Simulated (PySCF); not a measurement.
# C₇H₇N: a tour of settings, part 2 of 2

PySCF 2.14.0. Atoms count from 0. The steps go on from the part before.

## 6. Indirect couplings: mPW1PW91/pcseg-1

What the job is given:

```
{"job": {"kind": "j", "xc": "mPW1PW91", "basis": "pcseg-1"}, "charge": 0, "multiplicity": 1}
C     -2.213328    -1.583438     0.852600
C     -1.615856    -0.592207     0.533493
C     -0.869119     0.556242     0.167606
C     -1.435620     1.572705    -0.476360
C      0.590034     0.520916     0.536596
C      1.311779    -0.578352    -0.262431
C      2.700640    -0.652378     0.107608
N      3.801697    -0.690974     0.412355
H     -2.755367    -2.439021     1.126227
H     -0.869737     2.444432    -0.758412
H     -2.481069     1.565534    -0.733105
H      0.693599     0.310734     1.604821
H      1.049069     1.489476     0.328965
H      1.246678    -0.367865    -1.334325
H      0.842185    -1.547814    -0.070000
```

Method: mPW1PW91/pcseg-1 indirect spin-spin coupling, non-relativistic, gas phase.

Log:

```text
coarse grid: 13008 points
cycle   1  E = -325.3408529266  dE =  1.144e+00  |g| = 4.725e-01  |ddm| = 4.382e+00
cycle   2  E = -325.2270840968  dE =  1.138e-01  |g| = 8.713e-01  |ddm| = 1.319e+00
cycle   3  E = -325.3945044316  dE = -1.674e-01  |g| = 1.495e-01  |ddm| = 8.446e-01
cycle   4  E = -325.3997920061  dE = -5.288e-03  |g| = 3.066e-02  |ddm| = 1.558e-01
cycle   5  E = -325.3999675817  dE = -1.756e-04  |g| = 1.535e-02  |ddm| = 3.917e-02
cycle   6  E = -325.4000213798  dE = -5.380e-05  |g| = 4.953e-03  |ddm| = 1.660e-02
cycle   7  E = -325.4000275194  dE = -6.140e-06  |g| = 1.213e-03  |ddm| = 5.275e-03
final grid: 127056 points
cycle   8  E = -325.4512620969  dE = -3.070e-05  |g| = 4.647e-03  |ddm| = 5.176e-02
cycle   9  E = -325.4512612554  dE =  8.414e-07  |g| = 5.149e-03  |ddm| = 9.517e-03
cycle  10  E = -325.4512674670  dE = -6.212e-06  |g| = 1.310e-03  |ddm| = 4.988e-03
cycle  11  E = -325.4512678838  dE = -4.168e-07  |g| = 2.776e-04  |ddm| = 1.424e-03
cycle  12  E = -325.4512679007  dE = -1.687e-08  |g| = 1.010e-04  |ddm| = 3.667e-04
cycle  13  E = -325.4512679032  dE = -2.536e-09  |g| = 4.090e-05  |ddm| = 1.466e-04
cycle  14  E = -325.4512679037  dE = -4.436e-10  |g| = 7.665e-06  |ddm| = 4.784e-05
converged SCF energy = -325.4512679037

Indirect spin-spin couplings (Hz)
  i      j    bonds     total        FC       PSO       DSO        SD
  0 C    1 C    1    187.527   181.797     5.619     0.110         -
  0 C    2 C    2      6.318     6.674    -0.232    -0.124         -
  0 C    3 C    3      8.373     9.095    -0.633    -0.089         -
  0 C    4 C    3      3.561     3.653    -0.035    -0.057         -
  0 C    5 C    4     -1.013    -1.006     0.009    -0.015         -
  0 C    8 H    1    237.953   239.641    -2.180     0.493         -
  0 C    9 H    4     -0.858    -0.633     0.194    -0.419         -
  0 C   10 H    4     -2.472    -2.215    -0.104    -0.153         -
  0 C   11 H    4     -1.335    -1.289     0.064    -0.109         -
  0 C   12 H    4      1.114     1.184     0.326    -0.397         -
  1 C    2 C    1    104.760   107.048    -2.569     0.281         -
  1 C    3 C    2     -6.174    -6.388     0.234    -0.020         -
  1 C    4 C    2     -0.343    -0.342    -0.036     0.035         -
  1 C    5 C    3      2.408     2.378    -0.016     0.046         -
  1 C    6 C    4     -0.171    -0.174     0.015    -0.012         -
  1 C    8 H    2     33.471    29.703     4.945    -1.178         -
  1 C    9 H    3     12.566    12.733     0.298    -0.465         -
  1 C   10 H    3      8.735     8.615     0.017     0.103         -
  1 C   11 H    3      3.601     3.495    -0.046     0.152         -
  1 C   12 H    3      6.418     6.528     0.278    -0.389         -
  1 C   13 H    4     -0.174    -0.217     0.052    -0.008         -
  2 C    3 C    1     93.042   102.283    -9.437     0.196         -
  2 C    4 C    1     56.181    56.958    -1.042     0.265         -
  2 C    5 C    2     -2.934    -2.863    -0.133     0.061         -
  2 C    6 C    3      6.620     6.612     0.033    -0.025         -
  2 C    7 N    4     -0.151    -0.132    -0.053     0.024     0.009
  2 C    8 H    3      5.421     5.696     0.177    -0.453         -
  2 C    9 H    2     -3.912    -2.076    -1.445    -0.391         -
  2 C   10 H    2     -4.755    -2.997    -1.346    -0.412         -
  2 C   11 H    2     -7.814    -7.823    -0.014     0.023         -
  2 C   12 H    2     -3.433    -3.207    -0.219    -0.007         -
  2 C   13 H    3      1.703     1.568    -0.036     0.170         -
  2 C   14 H    3      2.332     2.276    -0.112     0.169         -
  3 C    4 C    2     -0.664    -0.368    -0.267    -0.029         -
  3 C    5 C    3      5.172     5.125     0.081    -0.034         -
  3 C    6 C    4      0.268     0.273     0.032    -0.037         -
  3 C    8 H    4     -4.811    -4.386    -0.096    -0.329         -
  3 C    9 H    1    166.325   165.798    -0.118     0.645         -
  3 C   10 H    1    166.894   166.421    -0.156     0.630         -
  3 C   11 H    3      7.339     7.548     0.185    -0.394         -
  3 C   12 H    3      4.283     4.529    -0.309     0.063         -
  3 C   13 H    4     -0.353    -0.377     0.004     0.019         -
  3 C   14 H    4     -0.419    -0.364     0.191    -0.246         -
  4 C    5 C    1     46.510    46.345    -0.067     0.232         -
  4 C    6 C    2     -2.423    -2.424    -0.058     0.058         -
  4 C    7 N    3     -1.320    -1.350     0.039     0.025    -0.034
  4 C    8 H    4     -1.846    -1.706     0.125    -0.264         -
  4 C    9 H    3      5.644     5.707    -0.110     0.047         -
  4 C   10 H    3      8.547     8.763     0.243    -0.459         -
  4 C   11 H    1    148.977   147.614     0.430     0.933         -
  4 C   12 H    1    149.031   147.655     0.440     0.936         -
  4 C   13 H    2     -4.531    -4.611     0.149    -0.069         -
  4 C   14 H    2     -4.622    -4.758     0.189    -0.053         -
  5 C    6 C    1     78.386    79.969    -1.842     0.259         -
  5 C    7 N    2      2.932     2.548     0.423     0.068    -0.107
  5 C    8 H    5      0.489     0.552     0.076    -0.140         -
  5 C    9 H    4     -2.062    -2.053     0.077    -0.086         -
  5 C   10 H    4     -2.068    -2.013     0.194    -0.249         -
  5 C   11 H    2     -4.980    -5.093     0.169    -0.056         -
  5 C   12 H    2     -3.483    -3.560     0.146    -0.069         -
  5 C   13 H    1    148.719   147.247     0.564     0.907         -
  5 C   14 H    1    149.237   147.796     0.515     0.926         -
  6 C    7 N    1    -30.781   -25.529     0.758    -0.007    -6.002
  6 C   11 H    3      2.339     2.217    -0.068     0.190         -
  6 C   12 H    3      1.820     1.712    -0.058     0.166         -
  6 C   13 H    2     -9.304    -9.206    -0.091    -0.006         -
  6 C   14 H    2     -9.616    -9.527    -0.092     0.003         -
  7 N   13 H    3     -2.283    -2.236    -0.281     0.204     0.030
  7 N   14 H    3     -2.335    -2.272    -0.289     0.202     0.024
  8 H    9 H    5      0.643     1.232     0.768    -1.356         -
  8 H   10 H    5      0.957     1.409     0.353    -0.805         -
  8 H   11 H    5      0.389     0.721     0.391    -0.723         -
  8 H   12 H    5     -0.635    -0.141     0.843    -1.337         -
  8 H   13 H    6     -0.345    -0.043     0.487    -0.789         -
  9 H   10 H    2     -2.987    -2.165     2.653    -3.475         -
  9 H   11 H    4     -2.728    -2.321     0.797    -1.204         -
  9 H   13 H    5      0.248     0.162    -0.164     0.250         -
  9 H   14 H    5     -0.254     0.100     0.757    -1.111         -
 10 H   11 H    4     -2.434    -1.847     1.088    -1.676         -
 10 H   12 H    4     -0.626     0.002     0.977    -1.605         -
 10 H   14 H    5     -0.201     0.113     0.622    -0.936         -
 11 H   12 H    2    -13.343   -13.023     1.655    -1.976         -
 11 H   13 H    3      9.967    10.790     1.859    -2.681         -
 11 H   14 H    3      2.073     2.001     0.266    -0.193         -
 12 H   13 H    3      2.472     2.424     0.247    -0.198         -
 12 H   14 H    3      9.871    10.702     1.823    -2.653         -
 13 H   14 H    2    -16.242   -15.921     1.707    -2.028         -
```

It took 19 s on 1 thread of Intel Xeon 6975P-C, shared host; peak memory 0.8 GiB.

This basis has no tight s functions, so the Fermi-contact terms are rough.

Couplings of 1 Hz or more over one to four bonds, nine at most for each number, with means over like pairs (isotopes 13C, 1H, 15N):

```
   pair  bonds  J (Hz)  Fermi contact (Hz)  dihedral (°)
  C0–H8      1   238.0               239.6             –
  C0–C1      1   187.5               181.8             –
 C3–H10      1   166.9               166.4             –
  C3–H9      1   166.3               165.8             –
 C4–H11      1   149.0               147.6             –
 C5–H13      1   149.0               147.5             –
  C1–C2      1   104.8               107.0             –
  C2–C3      1    93.0               102.3             –
  C5–C6      1    78.4                80.0             –
  C1–H8      2    33.5                29.7             –
H13–H14      2   -16.2               -15.9             –
H11–H12      2   -13.3               -13.0             –
 C6–H13      2    -9.5                -9.4             –
  C0–C2      2     6.3                 6.7             –
  C1–C3      2    -6.2                -6.4             –
 C2–H11      2    -5.6                -5.5             –
 C2–H10      2    -4.8                -3.0             –
 C4–H13      2    -4.6                -4.7             –
  C1–H9      3    12.6                12.7          -180
H11–H13      3     9.9                10.7          -178
 C1–H10      3     8.7                 8.6             1
 C4–H10      3     8.5                 8.8           180
  C0–C3      3     8.4                 9.1             –
  C2–C6      3     6.6                 6.6          -178
 C3–H11      3     5.8                 6.0             –
  C4–H9      3     5.6                 5.7            -1
  C2–H8      3     5.4                 5.7             –
  C3–H8      4    -4.8                -4.4             –
 C0–H10      4    -2.5                -2.2             –
 C5–H10      4    -2.1                -2.0             –
  C5–H9      4    -2.1                -2.1             –
  C4–H8      4    -1.8                -1.7             –
H10–H11      4    -1.5                -0.9             –
 H9–H11      4    -1.4                -1.2             –
  C0–C5      4    -1.0                -1.0             –
```

Means hide unlike values in this fixed geometry: C2–H11 from -7.8 to -3.4 Hz. They hold only if the pairs exchange fast.

The spin-dipole term was solved for some atoms only; pairs without it lack that part.

Quadrupole couplings from the field gradients of the same density:

```
atom  isotope  eQq/h (MHz)     η
  N7      14N       -3.807  0.03
```

Shifts (PBE0/pcSseg-1, scaled to CDCl3) and these couplings together give the proton spectrum at 600 MHz below.

¹H NMR δ 5.71 (dq, J = 3.0, 1.3 Hz, 1H), 5.65 (dt, J = 3.0, 1.4 Hz, 1H), 2.73 (d, J = 1.0 Hz, 1H), 2.50 (tt, J = 4.8, 1.4 Hz, 2H), 2.41 (t, J = 4.8 Hz, 2H). The letters are first-order; like nuclei with unlike couplings give more lines.

## 7. Comparing the runs: NMR shifts

Isotropic shieldings (ppm) of some atoms, chosen among heavy atoms and hydrogens apart, means over like atoms, with basis size and wall time:

```
                         run    C2    C3     C0     C1     H8    H13     N7  functions  time
               PBE0/pcSseg-1  50.7  52.8   96.7  100.3  28.93  29.27  -31.5        171  16 s
PBE0/ANO-RCC-VDZP in acetone  58.1  60.3  108.7  109.8  27.89  28.95   12.3        147  27 s
          CAM-B3LYP/pcSseg-1  45.2  49.0   94.9   98.4  29.09  29.39  -34.4        171  19 s
```

## 8. Results

This closing draws on all 2 parts.

```
                                                              quantity                                            value
                                ¹³C shifts against TMS (PBE0/pcSseg-1)  136.3, 134.2, 123.6, 90.2, 86.6, 40.6, 18.3 ppm
¹H shifts against TMS (PBE0/pcSseg-1, means over atoms taken as alike)                 5.94, 5.88, 2.79, 2.54, 2.45 ppm
                                ¹⁵N shifts against NH3 (PBE0/pcSseg-1)                                        299.3 ppm
                                       lowest singlet (PBE0/def2-SVPD)                      5.50 eV (225 nm), f = 0.000
                              brightest single state of those computed                      state 2, 5.72 eV, f = 0.248
                                                        lowest triplet                                          3.48 eV
                      largest coupling of the table (mPW1PW91/pcseg-1)                          ¹J(C,H) C0–H8, 238.0 Hz
                                          range of the shielding of N7                                -34.4 to 12.3 ppm
```

In words: Single values in the summary come from the first sound run of each kind (PBE0/pcSseg-1; PBE0/def2-SVPD; mPW1PW91/pcseg-1), which need not be the best level. C2 (fully substituted alkene carbon) lies farthest downfield among carbon, at 136.3 ppm; the olefinic region. At PBE0/pcSseg-1: Shielding is most anisotropic at N7 (span 499 ppm, paramagnetic term -371 ppm). The lowest singlet, at 5.50 eV, is HOMO−1→LUMO 0.97 and is dark; of the 6 states computed, the strongest absorption comes from state 2 at 5.72 eV. The lowest triplet lies 2.02 eV below the lowest singlet (triplets in Tamm-Dancoff, singlets in full TDDFT). Of the pairs tabulated at mPW1PW91/pcseg-1, C0–H8 couples most strongly (238.0 Hz; Fermi contact 239.6 Hz). Couplings across rotatable bonds belong to this one conformer; where others are populated, the observed values are averages, and the simulated multiplets take (2 J gauche + J anti)/3 across rotating chain bonds. Across the 3 runs the shielding of N7 moves most, between -34.4 (CAM-B3LYP/pcSseg-1) and 12.3 ppm (PBE0/ANO-RCC-VDZP in acetone). Couplings from bases without tight functions are rough.
